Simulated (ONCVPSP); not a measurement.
**Pseudopotential generation for gadolinium: ONCV, PBE**

Task: generate the file, and judge it by its errors in other configurations, its logarithmic derivatives, its ghosts and its cutoff.

Method: ONCVPSP 4.0.1.1 (patched build), PBE, scalar-relativistic.

### Step 1. Settings

The settings as typed:

| Property | Result |
| --- | --- |
| element | gadolinium (Gd, Z = 64) |
| type | optimised norm-conserving Vanderbilt (ONCV) |
| frozen core | [Xe] |
| valence charge | 10 |
| reference configuration | 4f7 5d1 6s1.5 (charge +0.5) |
| partial waves | 6s: rc 3.10 bohr, ncon 5, nbas 8, qcut 2 1/bohr, 2 projectors, debl 3.5 Ha; p scattering state at 0.04 Ha: rc 3.05 bohr, ncon 5, nbas 9, qcut 2.5 1/bohr, 3 projectors, debl 2.8 Ha; 5d: rc 3.20 bohr, ncon 4, nbas 9, qcut 4.9 1/bohr, 2 projectors, debl 1.6 Ha; 4f: rc 1.15 bohr, ncon 4, nbas 9, qcut 16.4 1/bohr, local |
| local potential | the f channel |
| core correction | Teter function, fcfact 6, rcfact 1.15 |

An earlier all-electron run gives the scale for the radii.

All-electron outer shells of the reference configuration (PBE, scalar-relativistic, ld1.x):

```tsv
shell	level (eV)	outermost node (bohr)	outermost maximum (bohr)
5p	-30.28	0.70	1.35
4f	-11.71	–	0.56
6s	-6.62	1.60	3.29
5d	-5.34	0.79	1.95
6p	-3.44	1.91	4.28
```

### Step 2. The generation run

Gd.dat reads:

```
# ATOM AND REFERENCE CONFIGURATION
# atsym  z   nc   nv     iexc    psfile
  Gd 64.00   11    3        4      upf
#
#   n    l    f
    1    0    2.00
    2    0    2.00
    2    1    6.00
    3    0    2.00
    3    1    6.00
    3    2   10.00
    4    0    2.00
    4    1    6.00
    4    2   10.00
    5    0    2.00
    5    1    6.00
    4    3    7.00
    5    2    1.00
    6    0    1.50
#
# PSEUDOPOTENTIAL AND OPTIMIZATION
# lmax
    3
#
#   l,   rc,      ep,       ncon, nbas, qcut
    0    3.10    0.00    5    8    2.00
    1    3.05    0.04    5    9    2.50
    2    3.20    0.00    4    9    4.90
    3    1.15    0.00    4    9   16.40
#
# LOCAL POTENTIAL
# lloc, lpopt,  rc(5),   dvloc0
    3    5    1.15    0.00
#
# VANDERBILT-KLEINMAN-BYLANDER PROJECTORs
# l, nproj, debl
    0    2    3.50
    1    3    2.80
    2    2    1.60
    3    0    4.00
#
# MODEL CORE CHARGE
# icmod, fcfact, rcfact
    3    6.00    1.15
#
# LOG DERIVATIVE ANALYSIS
# epsh1, epsh2, depsh
   -2.00    5.00    0.02
#
# OUTPUT GRID
# rlmax, drl
    6.00    0.01
#
# TEST CONFIGURATIONS
# ncnf
    4
# nvcnf
#   n    l    f
    3
    4    3    7.00
    5    2    1.00
    6    0    2.00
#
    3
    4    3    7.00
    5    2    1.00
    6    0    1.00
#
    3
    4    3    7.00
    5    2    1.00
    6    0    0.00
#
    3
    4    3    6.00
    5    2    1.00
    6    0    2.00
#
```

Run with:

```bash
oncvpsp.x < Gd.dat > Gd.out
```

Output in Gd.out (without the consistency checks and plot data):

```text
ONCVPSP  (Optimized Norm-Conservinng Vanderbilt PSeudopotential)
scalar-relativistic version 4.0.1.1, modified

#   n    l    f        energy (Ha)
    1    0    2.00    -1.8414347E+03
    2    0    2.00    -3.0413696E+02
    2    1    6.00    -2.7064238E+02
    3    0    2.00    -6.7511262E+01
    3    1    6.00    -5.7136753E+01
    3    2   10.00    -4.3449254E+01
    4    0    2.00    -1.3687403E+01
    4    1    6.00    -1.0268055E+01
    4    2   10.00    -5.5393208E+00
    5    0    2.00    -1.9387771E+00
    5    1    6.00    -1.1127971E+00
    4    3    7.00    -4.3033597E-01
    5    2    1.00    -1.9632687E-01
    6    0    1.50    -2.4330271E-01

Reference configufation results
  iterations    31
  all-electron total energy (Ha)   -1.12710213D+04

Begin loop to  construct optimized pseudo wave functions
and semi-local pseudopoentials for all angular momenta

   Wellstate for l =  0  n =  9
     eigenvalue =   3.2567
     asymptotic potential =   3.7567
     half-point radius =  4.8315

Calculating optimized projector #   1

 for l=   0

    Fraction of norm inside rc  0.308063
    Optimizing pswf for qcut=   2.00 a_B^-1,  ecut=   2.00 Ha
    Residual kinetic energy error=  9.27D-04 Ha

    Energy error per electron        Cutoff
         Ha          eV             Ha
         0.01000     0.27211        1.16
         0.00100     0.02721        1.97
         0.00010     0.00272       13.98
         0.00001     0.00027       17.49

Calculating optimized projector #   2

 for l=   0

    Fraction of norm inside rc  0.192122
    Optimizing pswf for qcut=   2.00 a_B^-1,  ecut=   2.00 Ha
    Residual kinetic energy error=  5.33D-01 Ha

    Energy error per electron        Cutoff
         Ha          eV             Ha
         0.01000     0.27211        9.21
         0.00100     0.02721       17.84
         0.00010     0.00272       24.54
         0.00001     0.00027       27.81

WARNING wellstate: moderately localized bound state found for n= 6 l=  1
WARNING scattering state with energy  0.05000000
WARNING will be used for the first projector

   Wellstate for l =  1  n =  7
     eigenvalue =   0.0500
     asymptotic potential =   0.5500
     half-point radius = 15.6413

   Wellstate for l =  1  n =  9
     eigenvalue =   2.8500
     asymptotic potential =   3.3500
     half-point radius =  5.3437

   Wellstate for l =  1  n = 11
     eigenvalue =   5.6500
     asymptotic potential =   6.1500
     half-point radius =  5.4114

Calculating optimized projector #   1

 for l=   1

    Fraction of norm inside rc  0.072811
    Optimizing pswf for qcut=   2.50 a_B^-1,  ecut=   3.13 Ha
    Residual kinetic energy error=  3.01D-03 Ha

    Energy error per electron        Cutoff
         Ha          eV             Ha
         0.01000     0.27211        0.47
         0.00100     0.02721       13.18
         0.00010     0.00272       26.08
         0.00001     0.00027       29.62

Calculating optimized projector #   2

 for l=   1

    Fraction of norm inside rc  0.150770
    Optimizing pswf for qcut=   2.50 a_B^-1,  ecut=   3.13 Ha
    Residual kinetic energy error=  2.12D-01 Ha

    Energy error per electron        Cutoff
         Ha          eV             Ha
         0.01000     0.27211       31.42
         0.00100     0.02721       36.48
         0.00010     0.00272       39.81
         0.00001     0.00027       48.82

Calculating optimized projector #   3

 for l=   1

    Fraction of norm inside rc  0.111615
    Optimizing pswf for qcut=   2.50 a_B^-1,  ecut=   3.13 Ha
    Residual kinetic energy error=  1.23D+00 Ha

    Energy error per electron        Cutoff
         Ha          eV             Ha
         0.01000     0.27211       12.75
         0.00100     0.02721       42.67
         0.00010     0.00272       47.69
         0.00001     0.00027       57.14

   Wellstate for l =  2  n =  8
     eigenvalue =   1.4037
     asymptotic potential =   1.9037
     half-point radius =  6.6089

Calculating optimized projector #   1

 for l=   2

    Fraction of norm inside rc  0.727122
    Optimizing pswf for qcut=   4.90 a_B^-1,  ecut=  12.01 Ha
    Residual kinetic energy error=  1.02D-07 Ha

    Energy error per electron        Cutoff
         Ha          eV             Ha
         0.01000     0.27211        5.44
         0.00100     0.02721        7.30
         0.00010     0.00272        8.78
         0.00001     0.00027       10.17

Calculating optimized projector #   2

 for l=   2

    Fraction of norm inside rc  0.198635
    Optimizing pswf for qcut=   4.90 a_B^-1,  ecut=  12.01 Ha
    Residual kinetic energy error=  2.12D-06 Ha

    Energy error per electron        Cutoff
         Ha          eV             Ha
         0.01000     0.27211        6.51
         0.00100     0.02721        8.42
         0.00010     0.00272       10.02
         0.00001     0.00027       11.36

Calculating optimized projector #   1

 for l=   3

    Fraction of norm inside rc  0.791532
    Optimizing pswf for qcut=  16.39 a_B^-1,  ecut= 134.24 Ha
    Residual kinetic energy error=  9.21D-07 Ha

    Energy error per electron        Cutoff
         Ha          eV             Ha
         0.01000     0.27211       91.81
         0.00100     0.02721      105.41
         0.00010     0.00272      115.83
         0.00001     0.00027      124.02

Construct Vanderbilt / Kleinmman-Bylander projectors

B matrix Hermiticity error, ll=   0
   1   2    1.0194E-04

  Orthonormal projector coefficients  2.0563E+01  1.2961E+00

B matrix Hermiticity error, ll=   1
   1   2   -5.7460E-05
   1   3   -6.2392E-05
   2   3   -1.4694E-04

  Orthonormal projector coefficients  3.2631E+01  5.8522E+00  1.9770E+00

B matrix Hermiticity error, ll=   2
   1   2    6.3021E-05

  Orthonormal projector coefficients  5.4296E+00 -3.3598E+00

Model core correction analysis
  based on d2Exc/dn_idn_j

d2excae - all-electron derivatives

   -2.030001D-02   -3.343211D-03   -1.281610D-03
   -3.343081D-03   -1.927770D-02   -1.707287D-02
   -1.281351D-03   -1.706800D-02   -2.956828D-02

d2excps - pseudofunction derivatives with no core correction

   -5.804849D-02   -7.724972D-03   -1.069386D-03
   -7.722843D-03   -3.543080D-02   -2.233382D-02
   -1.068934D-03   -2.232168D-02   -3.301888D-02

rms 2nd derivative error    1.410881E-02

rmatch, rhocmatch    2.5451    0.1357

Teter function model core charge with specified parameters

d2excps - pseudofunction derivatives with core correction

   -5.586186D-02   -6.010156D-03   -8.562459D-04
   -6.009325D-03   -2.808082D-02   -2.013269D-02
   -8.557070D-04   -2.012325D-02   -3.190448D-02

rms 2nd derivative error    1.238673E-02

Pseudoatom total energy  -34.360214

Diagnostic tests using Vanderbilt-Kleinman-Bylander pseudopotentials
  1 or more projectors used as specified by nproj input data

   l    rcore       rmatch      e in        delta e   norm test  slope test

   0   3.1005482   3.1946875  -0.2433027  -0.0000002   1.0000104   0.9999954
   0   3.1005482   3.1946875   3.2566973   0.0000279   1.0001811   1.0001811

   1   3.0636738   3.1566936   0.0500000   0.0000017   0.9999841   0.9999841
   1   3.0636738   3.1566936   2.8500000   0.0000422   1.0002374   1.0002374
run_diag: lschvkbbe ERROR   3   4   1  60  5.65000000E+00  5.03500000E+00
   1   3.0636738   3.1566936   5.6500000  -0.6150000   0.0763158   0.0183959

   2   3.2138556   3.3114353  -0.1963269  -0.0000003   1.0000275   1.0000293
   2   3.2138556   3.3114353   1.4036731   0.0000079   1.0000673   1.0000673

   3   1.1555046   1.1905882  -0.4303360   0.0000103   1.0000072   0.9999832

 Testing for bound ghosts
   n   l    E NL Schr. Eq   E Basis Diag.   E Cutoff

       0                      -23.184906     27.07  WARNING - GHOST(-)
       0                       -4.790466     27.07  WARNING - GHOST(-)
   1   0       -0.243303       -0.242131     27.07

       1                       -2.748909     52.98  WARNING - GHOST(-)
       1                       -0.118633     52.98  WARNING - GHOST(-)

       2                       -9.186834     42.92  WARNING - GHOST(-)
   3   2       -0.196327       -0.195831     42.92

 Testing for highly-localized positive-energy ghosts
       l    <radius>/rc     E Basis Diag.   E Cutoff

       0        0.618379        3.983796     27.07  WARNING - GHOST(+)

       1        0.973828        0.753454     52.98  WARNING - GHOST(+)

       1        0.341740       13.970244     52.98  WARNING - GHOST(+)

Test configuration 0

   n   l     f        eae           eps        diff
   1   0  2.0000-1841.43467912
   2   0  2.0000 -304.13695845
   2   1  6.0000 -270.64238079
   3   0  2.0000  -67.51126184
   3   1  6.0000  -57.13675287
   3   2 10.0000  -43.44925419
   4   0  2.0000  -13.68740285
   4   1  6.0000  -10.26805460
   4   2 10.0000   -5.53932082
   5   0  2.0000   -1.93877707
   5   1  6.0000   -1.11279706
   4   3  7.0000   -0.43033597   -0.43032571    1.03D-05
   5   2  1.0000   -0.19632687   -0.19632714   -2.70D-07
   6   0  1.5000   -0.24330271   -0.24330289   -1.85D-07

    Total energies and differences
      AE_ref= -1.12710213D+04  AE_tst= -1.12710213D+04  dif=  0.00D+00
      PS_ref= -3.43602139D+01  PS_tst= -3.43602139D+01  dif= -6.39D-14
      PSP excitation error=  6.39D-14

Test configuration 1

   n   l     f        eae           eps        diff
   1   0  2.0000-1841.32329295
   2   0  2.0000 -304.02607810
   2   1  6.0000 -270.53147182
   3   0  2.0000  -67.40048395
   3   1  6.0000  -57.02597185
   3   2 10.0000  -43.33848399
   4   0  2.0000  -13.57659179
   4   1  6.0000  -10.15724169
   4   2 10.0000   -5.42852876
   5   0  2.0000   -1.82793988
   5   1  6.0000   -1.00195343
   4   3  7.0000   -0.31960196   -0.32088415   -1.28D-03
   5   2  1.0000   -0.09308578   -0.09312480   -3.90D-05
   6   0  2.0000   -0.15162985   -0.15184339   -2.14D-04

    Total energies and differences
      AE_ref= -1.12710213D+04  AE_tst= -1.12711197D+04  dif= -9.84D-02
      PS_ref= -3.43602139D+01  PS_tst= -3.44587378D+01  dif= -9.85D-02
      PSP excitation error=  9.35D-05

Test configuration 2

   n   l     f        eae           eps        diff
   1   0  2.0000-1841.55764028
   2   0  2.0000 -304.25927841
   2   1  6.0000 -270.76474124
   3   0  2.0000  -67.63334664
   3   1  6.0000  -57.25884306
   3   2 10.0000  -43.57134549
   4   0  2.0000  -13.80953925
   4   1  6.0000  -10.39020297
   4   2 10.0000   -5.66145858
   5   0  2.0000   -2.06090639
   5   1  6.0000   -1.23463532
   4   3  7.0000   -0.55235424   -0.55104931    1.30D-03
   5   2  1.0000   -0.30882791   -0.30858682    2.41D-04
   6   0  1.0000   -0.34088189   -0.34010417    7.78D-04

    Total energies and differences
      AE_ref= -1.12710213D+04  AE_tst= -1.12708755D+04  dif=  1.46D-01
      PS_ref= -3.43602139D+01  PS_tst= -3.42145484D+01  dif=  1.46D-01
      PSP excitation error=  1.20D-04

Test configuration 3

   n   l     f        eae           eps        diff
   1   0  2.0000-1841.83372001
   2   0  2.0000 -304.53364645
   2   1  6.0000 -271.03922720
   3   0  2.0000  -67.90680933
   3   1  6.0000  -57.53232382
   3   2 10.0000  -43.84486862
   4   0  2.0000  -14.08317225
   4   1  6.0000  -10.66389317
   4   2 10.0000   -5.93516214
   5   0  2.0000   -2.33421192
   5   1  6.0000   -1.50610298
   4   3  7.0000   -0.82556784   -0.82159655    3.97D-03
   5   2  1.0000   -0.55777293   -0.55501188    2.76D-03

    Total energies and differences
      AE_ref= -1.12710213D+04  AE_tst= -1.12704308D+04  dif=  5.90D-01
      PS_ref= -3.43602139D+01  PS_tst= -3.37727281D+01  dif=  5.87D-01
      PSP excitation error=  2.96D-03

Test configuration 4

psatom: WARNING lschvkbb convergence error n,l,iter=   4   3   1
ea(ii),et,emin,emax -8.926121E-01 -9.818733E-01 -9.818733E-01 -9.818733E-01
run_config: WARNING for fully non-local PS atom, stg. 2
 WARNING no output for configuration 5
```

Wall time 5.7 s (1 thread of Neoverse-V2, shared host).

The projector energies used in the p channel were 0.050, 2.850, 5.650 Ha; the program set a typed value aside.

All-electron and pseudo partial waves u(r) = r·R(r), from the program's wave files:

| r (bohr) | 5d AE | 5d PS | 6s AE | 6s PS |
| --- | --- | --- | --- | --- |
| 0.160 | 0.1679 | 0.0021 | -0.1082 | 0.0059 |
| 0.320 | -0.1263 | 0.0159 | 0.0798 | 0.0118 |
| 0.480 | -0.2723 | 0.0500 | 0.1593 | 0.0187 |
| 0.640 | -0.1768 | 0.1079 | -0.0032 | 0.0291 |
| 0.800 | 0.0122 | 0.1876 | -0.1781 | 0.0455 |
| 0.960 | 0.2026 | 0.2819 | -0.2683 | 0.0694 |
| 1.120 | 0.3601 | 0.3806 | -0.2700 | 0.1006 |
| 1.280 | 0.4775 | 0.4728 | -0.2088 | 0.1371 |
| 1.440 | 0.5579 | 0.5498 | -0.1115 | 0.1765 |
| 1.600 | 0.6077 | 0.6059 | 0.0004 | 0.2178 |
| 1.760 | 0.6340 | 0.6396 | 0.1127 | 0.2610 |
| 1.920 | 0.6427 | 0.6528 | 0.2170 | 0.3071 |
| 2.080 | 0.6387 | 0.6496 | 0.3087 | 0.3564 |
| 2.240 | 0.6260 | 0.6349 | 0.3862 | 0.4073 |
| 2.400 | 0.6074 | 0.6131 | 0.4492 | 0.4566 |
| 2.560 | 0.5850 | 0.5878 | 0.4986 | 0.5004 |
| 2.720 | 0.5602 | 0.5612 | 0.5356 | 0.5358 |
| 2.880 | 0.5342 | 0.5344 | 0.5615 | 0.5615 |
| 3.040 | 0.5076 | 0.5076 | 0.5778 | 0.5778 |
| 3.200 | 0.4810 | 0.4810 | 0.5859 | 0.5859 |
| 3.360 | 0.4546 | 0.4546 | 0.5869 | 0.5869 |
| 3.520 | 0.4287 | 0.4287 | 0.5819 | 0.5819 |
| 3.680 | 0.4033 | 0.4033 | 0.5718 | 0.5718 |
| 3.840 | 0.3787 | 0.3787 | 0.5577 | 0.5577 |
| 4.000 | 0.3548 | 0.3548 | 0.5402 | 0.5402 |
| 4.160 | 0.3318 | 0.3318 | 0.5201 | 0.5201 |

Densities times 4π (e/bohr³); a dash where the program caps the true core:

| r (bohr) | pseudo valence | true core | model core |
| --- | --- | --- | --- |
| 0.160 | 0.431 | – | 0.8064 |
| 0.480 | 31.31 | – | 0.7475 |
| 0.800 | 12.29 | 29.59 | 0.6417 |
| 1.120 | 2.927 | 7.394 | 0.5089 |
| 1.440 | 0.9995 | 3.479 | 0.3715 |
| 1.760 | 0.434 | 1.497 | 0.2482 |
| 2.080 | 0.2355 | 0.5817 | 0.1506 |
| 2.400 | 0.1546 | 0.2149 | 0.08196 |
| 2.720 | 0.1146 | 0.07775 | 0.03934 |
| 3.040 | 0.08782 | 0.028 | 0.0162 |
| 3.360 | 0.06656 | 0.01009 | 0.005455 |
| 3.680 | 0.04934 | 0.00365 | 0.001363 |
| 4.000 | 0.03573 | 0.001323 | 0.000194 |

### Step 3. The configuration tests of the same run

1 test gave no usable energy difference (4f6 5d1 6s2).

Energies count from the reference configuration 4f7 5d1 6s1.5; the error is all-electron less pseudo.

| valence configuration | charge | ΔE all-electron (eV) | error AE − PS (meV) |
| --- | --- | --- | --- |
| 4f7 5d1 6s2 | 0 | -2.678 | +2.5 |
| 4f7 5d1 6s1 | +1 | 3.967 | +3.3 |
| 4f7 5d1 6s0 | +2 | 16.067 | +81 |

### Step 4. Does it scatter like the atom?

Taken from the files of the generation run. The phase is arctan(r·R′/R) of the radial function R, unwrapped, with energies in Ha. A pole is an energy at which the radial function vanishes at the test radius. The pseudo phase is shifted by a multiple of π to meet the all-electron one at the reference energy. Levels narrower than the energy grid can be missing from the poles. The last column is the largest difference on the grid between −0.5 and +0.5 Ha.

| channel | radius (bohr) | reference (Ha) | poles AE | poles PS | window around the reference with phases within 0.05 rad (Ha) | largest difference near zero (rad) |
| --- | --- | --- | --- | --- | --- | --- |
| s | 3.14 | -0.24 | -1.93, 0.76, 4.17 | 0.70, 3.81, 4.90 | -1.8 to 1.4 | 0.009 |
| p | 3.10 | 0.05 | -1.07, 1.40 | 0.64, 1.55 | -0.3 to 0.3 | 0.061 |
| d | 3.25 | -0.20 | 0.03, 2.14 | 0.03, 2.14 | below 3.3 | 0.000 |
| f | 1.17 | -0.43 | 0.66 | 0.78 | -1.2 to 1.5 | 0.014 |

Phases (rad) along the scan:

| E (Ha) | p AE | p PS | d AE | d PS |
| --- | --- | --- | --- | --- |
| -1.98 | 1.340 | -1.769 | 1.377 | 1.378 |
| -1.62 | 1.284 | -1.799 | 1.349 | 1.349 |
| -1.26 | 0.978 | -1.841 | 1.304 | 1.304 |
| -0.90 | -1.782 | -1.910 | 1.214 | 1.214 |
| -0.54 | -1.985 | -2.051 | 0.903 | 0.903 |
| -0.18 | -2.448 | -2.484 | -1.192 | -1.192 |
| 0.18 | -3.857 | -3.876 | -1.703 | -1.702 |
| 0.54 | -4.428 | -4.552 | -2.111 | -2.109 |
| 0.90 | -4.598 | -7.540 | -3.855 | -3.854 |
| 1.26 | -4.686 | -7.779 | -4.462 | -4.462 |
| 1.62 | -4.752 | -7.869 | -4.610 | -4.610 |
| 1.98 | -4.823 | -7.949 | -4.686 | -4.686 |
| 2.34 | -4.938 | -8.071 | -4.745 | -4.744 |
| 2.70 | -5.311 | -8.449 | -4.810 | -4.807 |
| 3.06 | -7.087 | -10.221 | -4.925 | -4.913 |
| 3.42 | -7.591 | -10.727 | -5.403 | -5.286 |
| 3.78 | -7.715 | -10.852 | -7.348 | -7.219 |
| 4.14 | -7.774 | -10.912 | -7.663 | -7.636 |
| 4.50 | -7.811 | -10.950 | -7.752 | -7.739 |
| 4.86 | -7.840 | -10.980 | -7.799 | -7.790 |

### Step 5. Convergence and ghost test

From the same output: the cutoffs (Ha) at which the residual kinetic energy of the hardest occupied pseudo-wave falls to 1 and 0.1 mHa per electron are 105 Ha and 116 Ha.

The program's own ghost test: GHOST(-) flagged for s at -630.9 eV, s at -130.4 eV, p at -74.8 eV, d at -250.0 eV (a further GHOST(-) flag falls on a real empty level of the atom); GHOST(+) flagged for s at 108.4 eV, p at 20.5 eV, p at 380.1 eV.

Cutoff (Ha) at which the first wave of each channel reaches a given error (Ha per electron):

| error | s | p | d | f |
| --- | --- | --- | --- | --- |
| 1.0e-02 | 1.2 | 0.5 | 5.4 | 91.8 |
| 3.2e-03 | 1.5 | 2.8 | 6.4 | 99.0 |
| 1.0e-03 | 2.0 | 13.2 | 7.3 | 105.4 |
| 3.2e-04 | 7.1 | 23.4 | 8.1 | 110.9 |
| 1.0e-04 | 14.0 | 26.1 | 8.8 | 115.8 |
| 3.2e-05 | 16.0 | 28.1 | 9.4 | 119.9 |
| 1.0e-05 | 17.5 | 29.6 | 10.2 | 124.0 |

### Step 6. What came out

```
                                                quantity                                                              value
  cutoffs for 1 and 0.1 mHa per electron, occupied waves                                                  105 Ha and 116 Ha
                                            bound ghosts  s at -630.89 eV, s at -130.36 eV, p at -74.80 eV, d at -249.99 eV
                                          GHOST(+) flags                               s at 108 eV, p at 21 eV, p at 380 eV
                            largest test error (AE − PS)                         +81 meV, for 4f7 5d1 6s0 (1 test unsolved)
largest phase difference near zero energy, channels read                                                          0.061 rad
 rms error of d²Exc/dn², without and with the model core                                                14.11 and 12.39 mHa
                 projector energies reset by the program                                          p: 0.050, 2.850, 5.650 Ha
```

In words: It has a bound ghost (s, p, d), a state that the atom doesn't have, and that rules the file out. By total energies transferability is fair where solved: the largest error is 81 meV on 16.1 eV, for 4f7 5d1 6s0. Of the tests 1 gave no usable energy difference, which is a warning in itself. By its cutoff, 105 Ha for the looser tolerance, it is very hard. At the looser tolerance the 4f wave is the slowest; 5d needs 7 Ha. Of the channels read, p scatters worst near zero energy, by up to 0.06 rad (at the energies tabulated). The program also flags highly localised states, GHOST(+) (s, p). All of this concerns the isolated atom, not yet a solid.
